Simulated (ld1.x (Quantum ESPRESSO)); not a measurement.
# Re: an input that ld1.x accepts and what odd changes do to it, part 2 of 2

A potential is built and tested first. Its input is then changed in one place at a time, on purpose and often against sense, to learn how the program reacts.

ld1.x (Quantum ESPRESSO) 7.5; LDA (PZ), scalar-relativistic. The steps go on from the part before.

## 5. Plane-wave convergence, by spherical Bessel functions

A separate test, outside the generator: the pseudo-atom's Hamiltonian at the reference potential is diagonalised in spherical Bessel functions j_l(qr) that vanish at 20 bohr, with q² up to the cutoff.

All-electron valence levels (Ry): 5p -3.7480, 6p -0.3075, 5d -0.6808, 6s -0.6974. The lowest levels of each channel (Ry) by cutoff; the last column sums, over occupied levels, occupation times the distance from the level at 400 Ry. A positive value at high cutoff is not a bound level.

```csv
cutoff (Ry),p #1,p #2,d #1,f #1,s #1,Σ f·Δε (mRy)
8,-2.7357,-0.2341,-0.2317,0.0338,-0.6919,8328.0
15,-3.6203,-0.2576,-0.5137,0.0338,-0.6960,1604.7
21,-3.6507,-0.2577,-0.6540,0.0338,-0.6972,719.1
35,-3.7037,-0.2586,-0.6807,0.0338,-0.6973,266.9
45,-3.7371,-0.2591,-0.6808,0.0338,-0.6974,66.6
60,-3.7474,-0.2593,-0.6808,0.0338,-0.6974,4.4
80,-3.7478,-0.2593,-0.6809,0.0338,-0.6974,1.7
90,-3.7480,-0.2593,-0.6809,0.0338,-0.6974,0.8
110,-3.7481,-0.2593,-0.6809,0.0338,-0.6974,0.3
400,-3.7481,-0.2593,-0.6809,0.0338,-0.6974,0.0
```

The sum stays within 10 mRy from 60 Ry and within 1 mRy from 90 Ry. The sum leaves out empty levels, which can need more. Ghost test: no level below the all-electron spectrum of its channel (p, d, f, s tested).

## 6. Odd change: threshold tr2=1e-8

The input, Re.in:

```
 &input
   title='Re', zed=75., rel=1, dft='PZ', iswitch=3, tr2=1e-8,
   config='[Xe] 4f14 5d5 5f-2 6s1.5 6p0',
   nld=4, rlderiv=2.85, eminld=-6.0, emaxld=5.0, deld=0.02
 /
 &inputp
   pseudotype=2, tm=.false., lloc=0,
   nlcc=.true., new_core_ps=.true.,
   file_pseudopw='Re.UPF', file_wfcaegen='ae.wfc', file_wfcncgen='nc.wfc', file_beta='beta', file_chi='chi'
 /
4
5P  2  1   6.00   0.00  1.55  1.55  0.0
5D  3  2   5.00   0.00  1.90  1.90  0.0
5F  4  3  -2.00  -0.05  2.50  2.50  0.0
6S  1  0   1.50   0.00  2.60  2.60  0.0
 &test
   configts(1)='5p6 5d5 6s1.5 6p0'
 /
```

Command:

```bash
$ ld1.x < Re.in > Re.out
```

What the program wrote to Re.out (without the banner and most projector matrices):

```text
[... the first 105 lines are left out ...]

     eps = 8.0E-09  iter =  4

     Etot =  -33364.928067 Ry,  -16682.464033 Ha, -453952.972345 eV
     Etotps =  -190.434257 Ry,     -95.217129 Ha,   -2590.990064 eV

     Ekin =      41.720383 Ry,      20.860191 Ha,     567.634727 eV
     Encl =    -147.859411 Ry,     -73.929705 Ha,   -2011.729767 eV
     Ehrt =      85.664365 Ry,      42.832182 Ha,    1165.523061 eV
     Ecxc =     -98.219418 Ry,     -49.109709 Ha,   -1336.343265 eV
     (Ecc =     -80.208248 Ry,     -40.104124 Ha,   -1091.288805 eV)
     Epseu=     -71.740176 Ry,     -35.870088 Ha,    -976.074820 eV

     ---------------------- End of pseudopotential test ----------------------
```

It took 0.64 s on 1 thread, shared host.

The program runs through. The occupied levels of its test differ from the all-electron ones by at most 0.00013 Ry, against 0.00000 Ry before the change. Levels of the reference alone can't show what the change does to scattering or transferability.

## 7. Odd change: mesh step dx=0.006

The input, Re.in:

```
 &input
   title='Re', zed=75., rel=1, dft='PZ', iswitch=3, dx=0.006,
   config='[Xe] 4f14 5d5 5f-2 6s1.5 6p0',
   nld=4, rlderiv=2.85, eminld=-6.0, emaxld=5.0, deld=0.02
 /
 &inputp
   pseudotype=2, tm=.false., lloc=0,
   nlcc=.true., new_core_ps=.true.,
   file_pseudopw='Re.UPF', file_wfcaegen='ae.wfc', file_wfcncgen='nc.wfc', file_beta='beta', file_chi='chi'
 /
4
5P  2  1   6.00   0.00  1.55  1.55  0.0
5D  3  2   5.00   0.00  1.90  1.90  0.0
5F  4  3  -2.00  -0.05  2.50  2.50  0.0
6S  1  0   1.50   0.00  2.60  2.60  0.0
 &test
   configts(1)='5p6 5d5 6s1.5 6p0'
 /
```

Command:

```bash
$ ld1.x < Re.in > Re.out
```

What the program wrote to Re.out (without the banner and most projector matrices):

```text
[... the first 105 lines are left out ...]

     eps = 2.6E-15  iter = 21

     Etot =  -33364.929065 Ry,  -16682.464533 Ha, -453952.985933 eV
     Etotps =  -189.805839 Ry,     -94.902919 Ha,   -2582.439998 eV

     Ekin =      41.678821 Ry,      20.839410 Ha,     567.069245 eV
     Encl =    -147.878347 Ry,     -73.939173 Ha,   -2011.987403 eV
     Ehrt =      85.675494 Ry,      42.837747 Ha,    1165.674485 eV
     Ecxc =     -97.598724 Ry,     -48.799362 Ha,   -1327.898285 eV
     (Ecc =     -79.566951 Ry,     -39.783476 Ha,   -1082.563522 eV)
     Epseu=     -71.683084 Ry,     -35.841542 Ha,    -975.298040 eV

     ---------------------- End of pseudopotential test ----------------------
```

Run time: 1.5 s. Hardware: 1 thread, shared host.

The program runs through. The occupied levels of its test differ from the all-electron ones by at most 0.00000 Ry, against 0.00000 Ry before the change. Levels of the reference alone can't show what the change does to scattering or transferability.

## 8. Odd change: rel changed from 1 to 2

The input, Re.in:

```
 &input
   title='Re', zed=75., rel=2, dft='PZ', iswitch=3,
   config='[Xe] 4f14 5d5 5f-2 6s1.5 6p0',
   nld=4, rlderiv=2.85, eminld=-6.0, emaxld=5.0, deld=0.02
 /
 &inputp
   pseudotype=2, tm=.false., lloc=0,
   nlcc=.true., new_core_ps=.true.,
   file_pseudopw='Re.UPF', file_wfcaegen='ae.wfc', file_wfcncgen='nc.wfc', file_beta='beta', file_chi='chi'
 /
4
5P  2  1   6.00   0.00  1.55  1.55  0.0
5D  3  2   5.00   0.00  1.90  1.90  0.0
5F  4  3  -2.00  -0.05  2.50  2.50  0.0
6S  1  0   1.50   0.00  2.60  2.60  0.0
 &test
   configts(1)='5p6 5d5 6s1.5 6p0'
 /
```

Command:

```bash
$ ld1.x < Re.in > Re.out
```

Output in Re.out (without the banner and most projector matrices):

```text
[... the first 152 lines are left out ...]
     mesh =1275 r(mesh) = 100.23444 xmin = -7.00 dx = 0.01250

     n l  j  nl             e AE (Ry)       e PS (Ry)    De AE-PS (Ry)
     2 1 0.5 5P   1( 2.00)       -4.30696       -4.30696       -0.00000
     2 1 1.5 5P   1( 4.00)       -3.49360       -3.49360       -0.00000
     3 2 1.5 5D   1( 4.00)       -0.70392       -0.70392       -0.00000
     3 2 2.5 5D   1( 1.00)       -0.63794       -0.63794        0.00000
     1 0 0.5 6S   1( 1.50)       -0.69064       -0.69064        0.00000
     3 1 0.5 6P   1( 0.00)       -0.34394       -0.27536       -0.06858  !
     3 1 1.5 6P   1( 0.00)       -0.29024       -0.24978       -0.04047  !

     eps = 3.0E-15  iter = 10

     Etot =  -33416.088652 Ry,  -16708.044326 Ha, -454649.047566 eV
     Etotps =  -190.853767 Ry,     -95.426883 Ha,   -2596.697785 eV

     Ekin =      42.185433 Ry,      21.092716 Ha,     573.962050 eV
     Encl =    -147.982141 Ry,     -73.991071 Ha,   -2013.399601 eV
     Ehrt =      85.945768 Ry,      42.972884 Ha,    1169.351751 eV
     Ecxc =     -98.332773 Ry,     -49.166387 Ha,   -1337.885539 eV
     (Ecc =     -80.201729 Ry,     -40.100864 Ha,   -1091.200110 eV)
     Epseu=     -72.670053 Ry,     -36.335027 Ha,    -988.726444 eV

     ---------------------- End of pseudopotential test ----------------------
```

It took 0.86 s on 1 thread, shared host.

The program runs through. The occupied levels of its test differ from the all-electron ones by at most 0.00000 Ry, against 0.00000 Ry before the change. Levels of the reference alone can't show what the change does to scattering or transferability.

## 9. Changed on purpose: mixing beta=0.95

The input, Re.in:

```
 &input
   title='Re', zed=75., rel=1, dft='PZ', iswitch=3, beta=0.95,
   config='[Xe] 4f14 5d5 5f-2 6s1.5 6p0',
   nld=4, rlderiv=2.85, eminld=-6.0, emaxld=5.0, deld=0.02
 /
 &inputp
   pseudotype=2, tm=.false., lloc=0,
   nlcc=.true., new_core_ps=.true.,
   file_pseudopw='Re.UPF', file_wfcaegen='ae.wfc', file_wfcncgen='nc.wfc', file_beta='beta', file_chi='chi'
 /
4
5P  2  1   6.00   0.00  1.55  1.55  0.0
5D  3  2   5.00   0.00  1.90  1.90  0.0
5F  4  3  -2.00  -0.05  2.50  2.50  0.0
6S  1  0   1.50   0.00  2.60  2.60  0.0
 &test
   configts(1)='5p6 5d5 6s1.5 6p0'
 /
```

Command:

```bash
$ ld1.x < Re.in > Re.out
```

The output, Re.out (without the banner and most projector matrices):

```text
[... the first 95 lines are left out ...]

     atomic number is 75.00   valence charge is 13.00
     dft =PZ   lsd =0 sic =0 latt =0  beta=0.95 tr2=1.0E-14
     mesh =1275 r(mesh) = 100.23444 xmin = -7.00 dx = 0.01250

     n l     nl             e AE (Ry)        e PS (Ry)    De AE-PS (Ry)
     2 1     5P   1( 6.00)       -3.74804       -3.74804       -0.00000
     3 2     5D   1( 5.00)       -0.68083       -0.68083        0.00000
     1 0     6S   1( 1.50)       -0.69736       -0.69736        0.00000
     3 1     6P   1( 0.00)       -0.30748       -0.25931       -0.04818  !

     eps = 9.4E-16  iter =  7

     Etot =  -33364.929076 Ry,  -16682.464538 Ha, -453952.986073 eV
     Etotps =  -190.431979 Ry,     -95.215990 Ha,   -2590.959072 eV

     Ekin =      41.722439 Ry,      20.861219 Ha,     567.662700 eV
     Encl =    -147.858765 Ry,     -73.929382 Ha,   -2011.720979 eV
     Ehrt =      85.663645 Ry,      42.831822 Ha,    1165.513261 eV
     Ecxc =     -98.219369 Ry,     -49.109684 Ha,   -1336.342591 eV
     (Ecc =     -80.208288 Ry,     -40.104144 Ha,   -1091.289356 eV)
     Epseu=     -71.739929 Ry,     -35.869965 Ha,    -976.071463 eV

     ---------------------- End of pseudopotential test ----------------------
```

Run time: 0.62 s. Hardware: 1 thread, shared host.

The program runs through. The occupied levels of its test differ from the all-electron ones by at most 0.00000 Ry, against 0.00000 Ry before the change. 

## 10. How each run ended

This closing draws on all 2 parts.

The unchanged input:

| quantity | value |
| --- | --- |
| cutoffs for 10 and 1 mRy, occupied levels | 60 Ry and 90 Ry |
| bound ghosts | none found |
| largest test error (AE − PS), unpolarised tests | -1333 meV, for 5p6 5d5 6s0 6p2 |
| largest phase difference near zero energy, channels read | 0.851 rad |

| odd change | end |
| --- | --- |
| threshold tr2=1e-8 | ran through |
| mesh step dx=0.006 | ran through |
| rel changed from 1 to 2 | ran through |
| mixing beta=0.95 | ran through |

The unchanged input by itself. By total energies transferability is poor: the largest error is 1333 meV on 6.1 eV, for 5p6 5d5 6s0 6p2. By its cutoff, 60 Ry for the looser tolerance, it is of middling hardness. The slowest occupied level is 5p: taken alone it needs 60 Ry to come within 1 mRy, against 35 Ry for 5d. No bound ghost shows below the valence levels. Near zero energy the largest phase difference among the channels read is 0.85 rad, in the p channel.

4 of the 4 changed inputs ran to the end; their files were not put through the further tests.
